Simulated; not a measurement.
# An O vacancy in alpha-quartz SiO2, 71 atoms, charge +2, part 4 of 4

unnamed code, PAW. Earlier steps stand in the parts before.

## 5. Single point with HSE06

Contents of in.yaml:

```yaml
crystal:
  lattice:
    - [9.901639, 0.000000, 0.000000]
    - [-4.950819, 8.575071, 0.000000]
    - [0.000000, 0.000000, 10.885880]
  atoms:
    - { symbol: Si, position: [0.216878, 0.993194, 0.157880] }
    - { symbol: Si, position: [0.244578, 0.987180, 0.670760] }
    - { symbol: Si, position: [0.237848, 0.502308, 0.164810] }
    - { symbol: Si, position: [0.241841, 0.499595, 0.670751] }
    - { symbol: Si, position: [0.742245, 0.002279, 0.162498] }
    - { symbol: Si, position: [0.725309, 0.992166, 0.665237] }
    - { symbol: Si, position: [0.747020, 0.507170, 0.161776] }
    - { symbol: Si, position: [0.731816, 0.509768, 0.677623] }
    - { symbol: Si, position: [0.991214, 0.237997, 0.329338] }
    - { symbol: Si, position: [0.998377, 0.231023, 0.826619] }
    - { symbol: Si, position: [0.997164, 0.734696, 0.335410] }
    - { symbol: Si, position: [0.004245, 0.735190, 0.838510] }
    - { symbol: Si, position: [0.484592, 0.238135, 0.314146] }
    - { symbol: Si, position: [0.501523, 0.236707, 0.837898] }
    - { symbol: Si, position: [0.506128, 0.733219, 0.327100] }
    - { symbol: Si, position: [0.500299, 0.736076, 0.838100] }
    - { symbol: Si, position: [0.257177, 0.261191, 0.994872] }
    - { symbol: Si, position: [0.242159, 0.257591, 0.521218] }
    - { symbol: Si, position: [0.268183, 0.766682, 0.001620] }
    - { symbol: Si, position: [0.268724, 0.758851, 0.494709] }
    - { symbol: Si, position: [0.774943, 0.271690, 0.999128] }
    - { symbol: Si, position: [0.773317, 0.279575, 0.525653] }
    - { symbol: Si, position: [0.770010, 0.768327, 0.997308] }
    - { symbol: Si, position: [0.764673, 0.766414, 0.499096] }
    - { symbol: O, position: [0.189633, 0.128476, 0.102114] }
    - { symbol: O, position: [0.209305, 0.114149, 0.600831] }
    - { symbol: O, position: [0.212415, 0.640156, 0.112031] }
    - { symbol: O, position: [0.207942, 0.617415, 0.593892] }
    - { symbol: O, position: [0.720713, 0.144244, 0.110425] }
    - { symbol: O, position: [0.691309, 0.129111, 0.608642] }
    - { symbol: O, position: [0.711754, 0.636641, 0.105116] }
    - { symbol: O, position: [0.706601, 0.640939, 0.611508] }
    - { symbol: O, position: [0.346388, 0.075623, 0.270420] }
    - { symbol: O, position: [0.373043, 0.073051, 0.776415] }
    - { symbol: O, position: [0.376084, 0.568712, 0.267060] }
    - { symbol: O, position: [0.357951, 0.572562, 0.785471] }
    - { symbol: O, position: [0.877113, 0.071297, 0.269433] }
    - { symbol: O, position: [0.859064, 0.070933, 0.768881] }
    - { symbol: O, position: [0.860246, 0.569651, 0.280508] }
    - { symbol: O, position: [0.861418, 0.574414, 0.784694] }
    - { symbol: O, position: [0.423086, 0.289707, 0.944179] }
    - { symbol: O, position: [0.429635, 0.790739, 0.431865] }
    - { symbol: O, position: [0.434004, 0.800390, 0.945603] }
    - { symbol: O, position: [0.883744, 0.282440, 0.419538] }
    - { symbol: O, position: [0.932863, 0.297501, 0.932648] }
    - { symbol: O, position: [0.929632, 0.796825, 0.444209] }
    - { symbol: O, position: [0.936360, 0.801745, 0.943066] }
    - { symbol: O, position: [0.126158, 0.224034, 0.409902] }
    - { symbol: O, position: [0.133703, 0.202873, 0.881736] }
    - { symbol: O, position: [0.134782, 0.710152, 0.391205] }
    - { symbol: O, position: [0.136402, 0.702055, 0.894387] }
    - { symbol: O, position: [0.513049, 0.268724, 0.455383] }
    - { symbol: O, position: [0.638109, 0.212980, 0.896829] }
    - { symbol: O, position: [0.636022, 0.701351, 0.389962] }
    - { symbol: O, position: [0.637477, 0.707918, 0.890343] }
    - { symbol: O, position: [0.076117, 0.375521, 0.231609] }
    - { symbol: O, position: [0.073053, 0.352899, 0.710210] }
    - { symbol: O, position: [0.061043, 0.859659, 0.222891] }
    - { symbol: O, position: [0.078652, 0.859870, 0.726699] }
    - { symbol: O, position: [0.578992, 0.359122, 0.209913] }
    - { symbol: O, position: [0.570488, 0.368345, 0.729603] }
    - { symbol: O, position: [0.581178, 0.869995, 0.223942] }
    - { symbol: O, position: [0.564419, 0.858981, 0.723813] }
    - { symbol: O, position: [0.281465, 0.421467, 0.054476] }
    - { symbol: O, position: [0.323841, 0.428040, 0.575653] }
    - { symbol: O, position: [0.289945, 0.928734, 0.057317] }
    - { symbol: O, position: [0.306128, 0.916919, 0.565998] }
    - { symbol: O, position: [0.812365, 0.437381, 0.058643] }
    - { symbol: O, position: [0.805302, 0.442836, 0.571565] }
    - { symbol: O, position: [0.797619, 0.931716, 0.052866] }
    - { symbol: O, position: [0.786131, 0.929965, 0.552603] }
  symmetry: { detect: false }
kpoints:
  mp_grid: { grid: [1, 1, 1], shift: [0.25, 0.25, 0.25] }
hamiltonian:
  xc: hse06
total_charge: 2
scf:
  occupations: { method: fermi_dirac, width: 0.01 }
output:
  forces: true
  eigenvalues: true
  populations: true
  charged_corrections: { epsilon: 4.5 }
  eigenstates: { kpoints: [[0.25, 0.25, 0.25]], e_range: [-6.0, 6.0], localisation: true }
```

On the command line:

```
$ dft run in.yaml --threads 4 --pin off --max-ram 38950MiB --runs-dir r --events-out ev --progress --plain --backend cuda --devices 0, --max-vram 37GiB
```

Standard output:

```text
Pseudopotentials: kind: paw
Functional definition: HSE06
  parameter a = 0.25
  parameter omega = 0.11/bohr
  exchange = pbe_x - a*pbe_x_sr(omega) + a*exact_x_sr(omega)
  correlation = pbe_c
Crystal: 71 atoms, lattice volume = 924.290 Å³
Basis set: ecut = 420 eV, 18049 PW (Γ), exchange–correlation on 144×144×150 points (8 copies of the dense FFT grid, shifted against one another)
Bands: 259, of which v1, the nominal top of the filled ones, is band 188 counted from 1 (187 counted from 0)
Symmetry: 1 space group operations
k-points: 1
Non-local potential: Si, projectors of the file, l = 0: 2, l = 1: 2, l = 2: 2
Non-local potential: O, projectors of the file, l = 0: 2, l = 1: 2, l = 2: 1
PAW form: soft (Blöchl's): semilocal exchange-correlation on the pseudo side does not see the compensation charge
PAW frozen core: Si, regenerated for the run's functional, and the local potential with it (the file was generated under x = pbe(κ = 0.804, μ = 0.2195149727645171), c = pbe(β = 0.06672455060314922))
PAW frozen core: O, regenerated for the run's functional, and the local potential with it (the file was generated under x = pbe(κ = 0.804, μ = 0.2195149727645171), c = pbe(β = 0.06672455060314922))
PAW one-centre angular grid: Si, 110 points (default); XC on 64 Gauss nodes
PAW one-centre angular grid: O, 110 points (default); XC on 96 Gauss nodes
Initial density: superposition of atomic densities (neutral atoms scaled as one to the charged cell's electrons: chi_scale 0, normalization atom), corrected by the library's trained network
Initial wavefunctions: pseudopotential atomic-orbital guess
Functional: x = pbe(κ = 0.804, μ = 0.2195149727645171), c = pbe(β = 0.06672455060314922), warm-up for x = pbe(κ = 0.804, μ = 0.2195149727645171) + 0.25 (exact − pbe) at short range (hse, ω = 0.20786987370883472 Å⁻¹), c = pbe(β = 0.06672455060314922); HSE06 as pw.x's `hse` composes it (authors' and Libxc's form: `xc: wpbeh`)
SCF iter   1: F=—  HF=-42013.297534 eV  |F-HF|=—  |Δ(HF+E_count)|=         —  Δρ=1.14e-2  dr2=1.36e0  ethr=1.77e-3  ⟨swp⟩=14.0  Hψ=1531  notcnv=0
preconditioner: auto → none  [insulator: Δε(μ)=3.922 eV  Ē_g=16.600 eV  σ=0.010 eV  W_gap=1.00  n_scr=212 (ndim 8)  ℏωp=23.7 eV  f_vac=0.111  D(μ)=0.00/eV (n_scr^D=0)]
SCF iter   2: F=—  HF=-42012.957501 eV  |F-HF|=—  |Δ(HF+E_count)|=   3.40e-1  Δρ=5.54e-3  dr2=2.07e-1  ethr=3.62e-4  ⟨swp⟩=7.0  Hψ=834  notcnv=0
iter 3 solved again at ethr=4.27e-6 eV; its pass at ethr=5.51e-5 eV (dr2=1.60e-2 eV) is discarded
SCF iter   3: F=—  HF=-42012.906040 eV  |F-HF|=—  |Δ(HF+E_count)|=   5.15e-2  Δρ=1.37e-3  dr2=1.58e-2  ethr=4.27e-6  ⟨swp⟩=8.0  Hψ=1413  notcnv=0  defer=9
SCF iter   4: F=—  HF=-42012.912109 eV  |F-HF|=—  |Δ(HF+E_count)|=   6.07e-3  Δρ=1.41e-3  dr2=1.78e-2  ethr=4.20e-6  ⟨swp⟩=9.0  Hψ=821  notcnv=0  defer=6
SCF iter   5: F=-42012.908579 eV  HF=-42012.908691 eV  |F-HF|=1.12e-4  |Δ(HF+E_count)|=   3.42e-3  Δρ=2.58e-4  dr2=3.83e-4  ethr=4.20e-6  ⟨swp⟩=8.0  Hψ=645  notcnv=0  defer=1
SCF 1 stopped early in 5 iterations: F = -42012.908579 eV  dr2 = 3.83e-4
Initial density: handed on by an earlier stage of this run
Initial wavefunctions: those handed on with the density
Functional: x = pbe(κ = 0.804, μ = 0.2195149727645171) + 0.25 (exact − pbe) at short range (hse, ω = 0.20786987370883472 Å⁻¹), c = pbe(β = 0.06672455060314922); HSE06 as pw.x's `hse` composes it (authors' and Libxc's form: `xc: wpbeh`)
Exchange kernel: α = 0.2500, screened, ω = 0.2079 Å⁻¹, Wigner–Seitz truncation, v(0) = 895.0449 eV·Å³, q-mesh 1×1×1, nearest image of the exchange supercell L = 9.90 Å, pair-density grid 45×45×54, without the augmentation charges, whose exchange is taken in its separable form (sized by the pseudopotential files, 60×60×75 at the most)
Frozen-core exchange: fock
SCF iter   1: F=—  HF=-42020.610291 eV  |F-HF|=—  |Δ(HF+E_count)|=         —  Δρ=7.02e-3  dr2=3.87e-1  ethr=1.02e-6  ⟨swp⟩=16.0  Hψ=1485  notcnv=0
preconditioner: auto → none  [insulator: Δε(μ)=5.209 eV  Ē_g=18.991 eV  σ=0.010 eV  W_gap=1.00  n_scr=212 (ndim 8)  ℏωp=23.7 eV  f_vac=0.121  D(μ)=0.00/eV (n_scr^D=0)]
SCF iter   2: F=—  HF=-42020.485007 eV  |F-HF|=—  |Δ(HF+E_count)|=   1.25e-1  Δρ=3.47e-3  dr2=6.55e-2  ethr=1.02e-6  ⟨swp⟩=6.0  Hψ=1096  notcnv=0
[... 3 lines of SCF cycles left out ...]
SCF iter   6: F=—  HF=-42020.595740 eV  |F-HF|=—  |Δ(HF+E_count)|=   1.12e-3  Δρ=1.30e-4  dr2=1.70e-4  ethr=4.16e-7  ⟨swp⟩=7.0  Hψ=774  notcnv=0
SCF iter   7: F=-42020.595708 eV  HF=-42020.595711 eV  |F-HF|=2.99e-6  |Δ(HF+E_count)|=   2.93e-5  Δρ=2.48e-5  dr2=3.73e-5  ethr=3.52e-8  ⟨swp⟩=3.0  Hψ=473  notcnv=0
SCF 2 stopped early in 7 iterations: F = -42020.595708 eV  dr2 = 3.73e-5
  Residual-converged pass: ⟨swp⟩=4.0  Hψ=778  notcnv=0  max |occ|·‖R‖ = 4.9e-6 eV (tolerance 6.7e-6 eV)  dr2=3.72e-5  dr2_onsite=3.70e-7  max |Δocc| = 0.0e0
hybrid outer 1: dexx = +1.382e-1 eV, tail = 1.89e-4 eV
SCF iter   1: F=—  HF=-42020.594334 eV  |F-HF|=—  |Δ(HF+E_count)|=         —  Δρ=1.07e-4  dr2=9.97e-5  ethr=2.52e-7  ⟨swp⟩=15.0  Hψ=742  notcnv=0
preconditioner: auto → none  [insulator: Δε(μ)=5.064 eV  Ē_g=18.961 eV  σ=0.010 eV  W_gap=1.00  n_scr=212 (ndim 8)  ℏωp=23.7 eV  f_vac=0.131  D(μ)=0.00/eV (n_scr^D=0)]
SCF iter   2: F=—  HF=-42020.594309 eV  |F-HF|=—  |Δ(HF+E_count)|=   2.44e-5  Δρ=1.55e-5  dr2=1.20e-6  ethr=2.49e-8  ⟨swp⟩=3.0  Hψ=487  notcnv=0
SCF iter   3: F=—  HF=-42020.594311 eV  |F-HF|=—  |Δ(HF+E_count)|=   1.92e-6  Δρ=8.37e-6  dr2=5.59e-7  ethr=2.24e-10  ⟨swp⟩=9.0  Hψ=867  notcnv=0  defer=4
SCF iter   4: F=—  HF=-42020.594311 eV  |F-HF|=—  |Δ(HF+E_count)|=   1.06e-7  Δρ=2.47e-6  dr2=4.26e-8  ethr=1.28e-10  ⟨swp⟩=5.0  Hψ=500  notcnv=0
SCF iter   5: F=-42020.594311 eV  HF=-42020.594311 eV  |F-HF|=1.83e-8  |Δ(HF+E_count)|=   4.39e-8  Δρ=1.93e-6  dr2=2.29e-8  ethr=9.21e-12  ⟨swp⟩=9.0  Hψ=786  notcnv=0  defer=9
SCF 3 converged in 5 iterations: F = -42020.594311 eV  dr2 = 2.29e-8
  Residual-converged pass: ⟨swp⟩=2.0  Hψ=447  notcnv=0  max |occ|·‖R‖ = 2.3e-6 eV (tolerance 2.6e-6 eV)  dr2=2.31e-8  dr2_onsite=1.37e-9  max |Δocc| = 0.0e0
[... from here the SCF cycle lines were not kept, up to the last twenty ...]
hybrid outer 2: dexx = +1.960e-6 eV, tail = 6.68e-8 eV, Δε = 5.74e-3 eV (about 1.34e-4 eV left of the loop's levels), ΔF = 2.76e-2 eV/Å (tail 1.72e-3)
SCF iter   1: F=—  HF=-42020.594311 eV  |F-HF|=—  |Δ(HF+E_count)|=         —  Δρ=2.71e-6  dr2=4.12e-8  ethr=8.88e-11  ⟨swp⟩=20.0  Hψ=885  notcnv=4
preconditioner: auto → none  [insulator: Δε(μ)=5.064 eV  Ē_g=18.960 eV  σ=0.010 eV  W_gap=1.00  n_scr=212 (ndim 8)  ℏωp=23.7 eV  f_vac=0.131  D(μ)=0.00/eV (n_scr^D=0)]
SCF iter   2: F=-42020.594311 eV  HF=-42020.594311 eV  |F-HF|=2.62e-10  |Δ(HF+E_count)|=   1.16e-8  Δρ=5.10e-7  dr2=1.01e-9  ethr=1.06e-11  ⟨swp⟩=3.0  Hψ=537  notcnv=0
SCF 4 converged in 2 iterations: F = -42020.594311 eV  dr2 = 1.01e-9
  Residual-converged pass: ⟨swp⟩=3.0  Hψ=635  notcnv=0  max |occ|·‖R‖ = 5.2e-7 eV (tolerance 7.2e-7 eV)  dr2=9.87e-10  dr2_onsite=7.39e-11  max |Δocc| = 0.0e0
hybrid outer 3: dexx = +9.195e-10 eV, tail = 2.16e-9 eV, Δε = 1.27e-4 eV (about 3.53e-5 eV left of the loop's levels), ΔF = 6.50e-5 eV/Å (tail 3.04e-4)
NSCF: frozen V_eff on 1 k-points
hybrid SCF converged: 3 outer / 14 inner (+5 warm-up), last move |dexx| = 9.19e-10 eV, tail = 2.16e-9 eV
Stability not checked: this state was not tested for a lower state beside it, because the functional holds exact exchange (a hybrid, or Hartree-Fock), whose exchange loop this test does not read (fock_operator; see scf.lower_state_search)
Free energy (F): -42020.594311 eV
Harris-Foulkes:  -42020.594311 eV  (|F-HF|=2.62e-10)
Internal energy: -42020.594311 eV  (E = F + TS)
E sigma→0 (E₀):  -42020.594311 eV
Fermi energy:    3.563444 eV
--- Per-component energies (eV) ---
  E_band       = -2373.277477
  E_kinetic    = 9478.703428
  E_local      = -23617.878553  (includes V_loc(G=0)·N_el)
  E_nonlocal   = 2760.554236
  E_hartree    = 8540.118945
  E_xc         = -3864.266943
  E_vxc        = -4441.350187  (∫ρ·V_xc dr)
  E_exx        = -1078.525499  (= α·E_x^exact, valence–valence)
  E_paw        = -19657.375047  (= ΣΔE_a)
  E_vpaw       = -1476.613437  (= ΣTr[D̂ρ^β])
  E_aug_tail   = 0.120392  (compensation charges beyond the density's cutoff)
  E_ewald      = -14579.373496
  E_core_change = -2.671806  (= ΣΔE_core)
  E_smearing   = -0.000000  (= −TS)
  E_closure    = 0.000032  (closes the sum)
  E_deformation_potential = 23.141600  (in the stress; not in F)
  Σ components = -42020.594311   (vs F -42020.594311, Δ=0.00e0)
--- Forces (eV/Å), atoms counted from 1 ---
  atom   1  Si    -0.02272638    -0.00261603     0.02345944
  atom   2  Si    -0.01685778    -0.00116329    -0.01596607
  atom   3  Si    -0.03913690     0.00077287    -0.01991707
  atom   4  Si    -0.02269578     0.04143336     0.03434424
  atom   5  Si     0.01383352    -0.01204379    -0.03393201
  atom   6  Si    -0.01768643    -0.02134172     0.03446422
  atom   7  Si    -0.01066861    -0.01789492    -0.01179670
  atom   8  Si     0.02858523     0.00292762    -0.00892970
  atom   9  Si    -0.02872744    -0.01035823    -0.07728898
  atom  10  Si     0.01866719    -0.03732403     0.01073406
  atom  11  Si     0.01333062    -0.00872745     0.00881316
  atom  12  Si    -0.01424943    -0.03450717    -0.02872117
  atom  13  Si     0.07182855    -0.01476456     0.10398788
  atom  14  Si     0.00448687    -0.01988827    -0.00029068
  atom  15  Si     0.01251624    -0.00175640     0.01343899
  atom  16  Si    -0.00443608    -0.01778232    -0.00475350
  atom  17  Si     0.00847513     0.01615755    -0.01012101
  atom  18  Si    -0.26768554    -0.10865171     0.23425796
  atom  19  Si     0.00654208     0.01580685     0.00822371
  atom  20  Si    -0.00074628     0.03688430     0.01302524
  atom  21  Si    -0.00214935     0.03349239    -0.01477532
  atom  22  Si     0.15312497     0.13485694     0.15662415
  atom  23  Si     0.00970852     0.03630866    -0.00389302
  atom  24  Si     0.02553112    -0.00185396     0.01453108
  atom  25  O      0.24957018     0.00090362    -0.11706416
  atom  26  O      0.07354330     0.30243581    -0.18666003
  atom  27  O      0.22540974    -0.02068287    -0.14492885
  atom  28  O      0.21766837     0.02421224    -0.02886292
  atom  29  O      0.19350177    -0.03000801    -0.12307086
  atom  30  O      0.23047602     0.22829667    -0.22849605
  atom  31  O      0.23206886     0.00101933    -0.11806804
  atom  32  O      0.20621787    -0.00546242    -0.10983172
  atom  33  O      0.01403780     0.35953020    -0.07449714
  atom  34  O     -0.11477078     0.13414164    -0.12530682
  atom  35  O     -0.13964575     0.18447905    -0.09765852
  atom  36  O     -0.08961728     0.15544806    -0.20239293
  atom  37  O     -0.15936658     0.24717967    -0.08853599
  atom  38  O     -0.10065205     0.15429999    -0.12854311
  atom  39  O     -0.08822032     0.19016857    -0.17658280
  atom  40  O     -0.10844022     0.20424494    -0.14102105
  atom  41  O     -0.11013655    -0.17825406    -0.14105164
  atom  42  O     -0.07956440    -0.19942843    -0.10918054
  atom  43  O     -0.10579054    -0.21181430    -0.13337250
  atom  44  O     -0.12392328    -0.11732828     0.17939727
  atom  45  O     -0.08064977    -0.20432796    -0.11527222
  atom  46  O     -0.11880233    -0.18864411    -0.13785781
  atom  47  O     -0.09868417    -0.22235185    -0.13474696
  atom  48  O      0.12778651     0.15469065     0.19766897
  atom  49  O     -0.13188042     0.19048805     0.14750528
  atom  50  O     -0.07481620     0.15309655     0.11503789
  atom  51  O     -0.10296015     0.21784654     0.13358674
  atom  52  O     -0.08534019    -0.13271153    -0.80011113
  atom  53  O     -0.08391681     0.17666769     0.11311831
  atom  54  O     -0.11610908     0.20486896     0.11526115
  atom  55  O     -0.11199853     0.18967410     0.13525155
  atom  56  O      0.18834307    -0.08360632     0.11882485
  atom  57  O      0.20925985     0.05942464     0.16299668
  atom  58  O      0.22415955     0.02197213     0.10019985
  atom  59  O      0.23172925     0.00165477     0.14439932
  atom  60  O      0.05712255    -0.13729108     0.33204414
  atom  61  O      0.22151778     0.02974268     0.14548627
  atom  62  O      0.20206707    -0.00747527     0.11081617
  atom  63  O      0.24221863     0.03131896     0.12712543
  atom  64  O     -0.07552751    -0.15262495     0.14151617
  atom  65  O     -0.23005636    -0.40775591    -0.02825658
  atom  66  O     -0.14640052    -0.17970204     0.13739928
  atom  67  O     -0.15833864    -0.19413417     0.08757598
  atom  68  O     -0.15742747    -0.17319026     0.12787252
  atom  69  O     -0.05192814    -0.41691243     0.06689634
  atom  70  O     -0.12612845    -0.18552074     0.16427920
  atom  71  O     -0.09446838    -0.17653840     0.16160551
  max |Σ_I F_I| component: 1.34e-5 eV/Å
--- Charged-cell corrections in eV (Makov–Payne, q = +2.000 e, ε = 4.500) ---
  F (periodic)     = -42020.594311  (uncorrected; the corrections below are reported, never added to it)
  E_corr1          = +1.861397  (monopole, q²α_M/2εL)
  F Makov-Payne    = -42018.732915  (F + E_corr1; no measured alignment; for a localised charge, not one spread in a band: unchecked)
--- Band table (eV) ---
  k-point 0: bands = [... 176 lower levels ..., "0.6064", "0.6238", "0.6585", "0.7042", "0.7319", "0.7760", "0.8486", "0.8971", "0.9162", "0.9513", "1.0176", "1.0302", "6.0942", "7.7368", "8.5803", "8.8805", "9.2721", "9.8881", "9.9985", "10.4009", "10.7292", "10.8954", "11.2128", "11.3465", ... 59 higher levels ...]
--- Löwdin populations: 71 sites ---
  site symbol       q [e]
     0     Si      2.1304
     1     Si      2.1177
     2     Si      2.1344
     3     Si      2.1394
     4     Si      2.1384
     5     Si      2.1308
     6     Si      2.1276
     7     Si      2.1277
     8     Si      2.1149
     9     Si      2.1402
    10     Si      2.1328
    11     Si      2.1368
    12     Si      2.1894
    13     Si      2.1339
    14     Si      2.1406
    15     Si      2.1321
    16     Si      2.1365
    17     Si      2.1018
    18     Si      2.1345
    19     Si      2.1330
    20     Si      2.1346
    21     Si      2.1029
    22     Si      2.1350
    23     Si      2.1339
    24      O      6.8100
    25      O      6.7656
    26      O      6.8085
    27      O      6.8096
    28      O      6.8169
    29      O      6.7635
    30      O      6.8049
    31      O      6.8051
    32      O      6.7800
    33      O      6.8066
    34      O      6.8173
    35      O      6.8018
    36      O      6.8008
    37      O      6.8074
    38      O      6.8088
    39      O      6.8087
    40      O      6.8087
    41      O      6.8162
    42      O      6.8050
    43      O      6.7767
    44      O      6.8056
    45      O      6.8086
    46      O      6.8083
    47      O      6.7754
    48      O      6.8091
    49      O      6.8105
    50      O      6.8090
    51      O      6.7813
    52      O      6.8107
    53      O      6.8120
    54      O      6.8067
    55      O      6.8027
    56      O      6.8204
    57      O      6.8068
    58      O      6.8079
    59      O      6.7752
    60      O      6.8064
    61      O      6.8114
    62      O      6.8045
    63      O      6.8096
    64      O      6.7617
    65      O      6.8052
    66      O      6.8057
    67      O      6.8039
    68      O      6.7586
    69      O      6.8081
    70      O      6.8109
  spilling = 0.013731 (of n_electrons = 376.000000)
```

Wall time 18 s (1 × NVIDIA H100 80GB HBM3 with 4 threads of AMD EPYC 7R13, shared host); peak host memory 2.5 GiB.

Top filled level 1.030 eV, lowest empty level 6.094 eV: 5.06 eV apart at the single k point (¼, ¼, ¼).

Frontier states and how far they spread:

```
level (eV)  spin  filling  atoms sharing it  main element  its share  largest atom
     -0.25  both     2.00              27.3             O       0.96             –
     -0.18  both     2.00              28.8             O       0.96             –
     -0.13  both     2.00              32.2             O       0.96             –
     -0.11  both     2.00              25.3             O       0.96             –
     -0.08  both     2.00              25.8             O       0.96             –
     -0.01  both     2.00              25.5             O       0.97             –
      0.00  both     2.00              19.9             O       0.97    O51 (0.11)
      5.06  both     0.00               8.4            Si       0.54   Si18 (0.24)
```

## 6. Summary of results

This closing draws on all 4 parts.

```
                   level        time  top filled to lowest empty (eV)
      PBEsol, relaxation  22 s (GPU)                             4.71
                   HSE06  18 s (GPU)                             6.63
HSE06, at the band's top  18 s (GPU)                             5.06
```

| quantity | value |
| --- | --- |
| relaxation | 12 recorded steps, 5.38 eV gained |
| largest shift | 1.36 Å (Si13) |
| barrier forwards, backwards | 3.28, 3.30 eV |
| jump | O by 2.94 Å |
| band iterations | 46 |
| top less start by HSE06 | 3.43 eV |

**What this shows.** Relaxation gains 5.38 eV, with shifts up to 1.36 Å (Si13). The PBEsol barrier is 3.28 eV forwards and 3.30 eV back, about 127 times kT at 300 K, without charge corrections. The cell's size and k points aren't converged for it. The program's check left the order of the top open. On the same two geometries HSE06 gives 3.43 eV. At the same k points, PBEsol gives a spacing 1.92 eV smaller than the 6.63 eV of HSE06. In a defect cell this spacing can involve defect levels, so it need not be the gap.
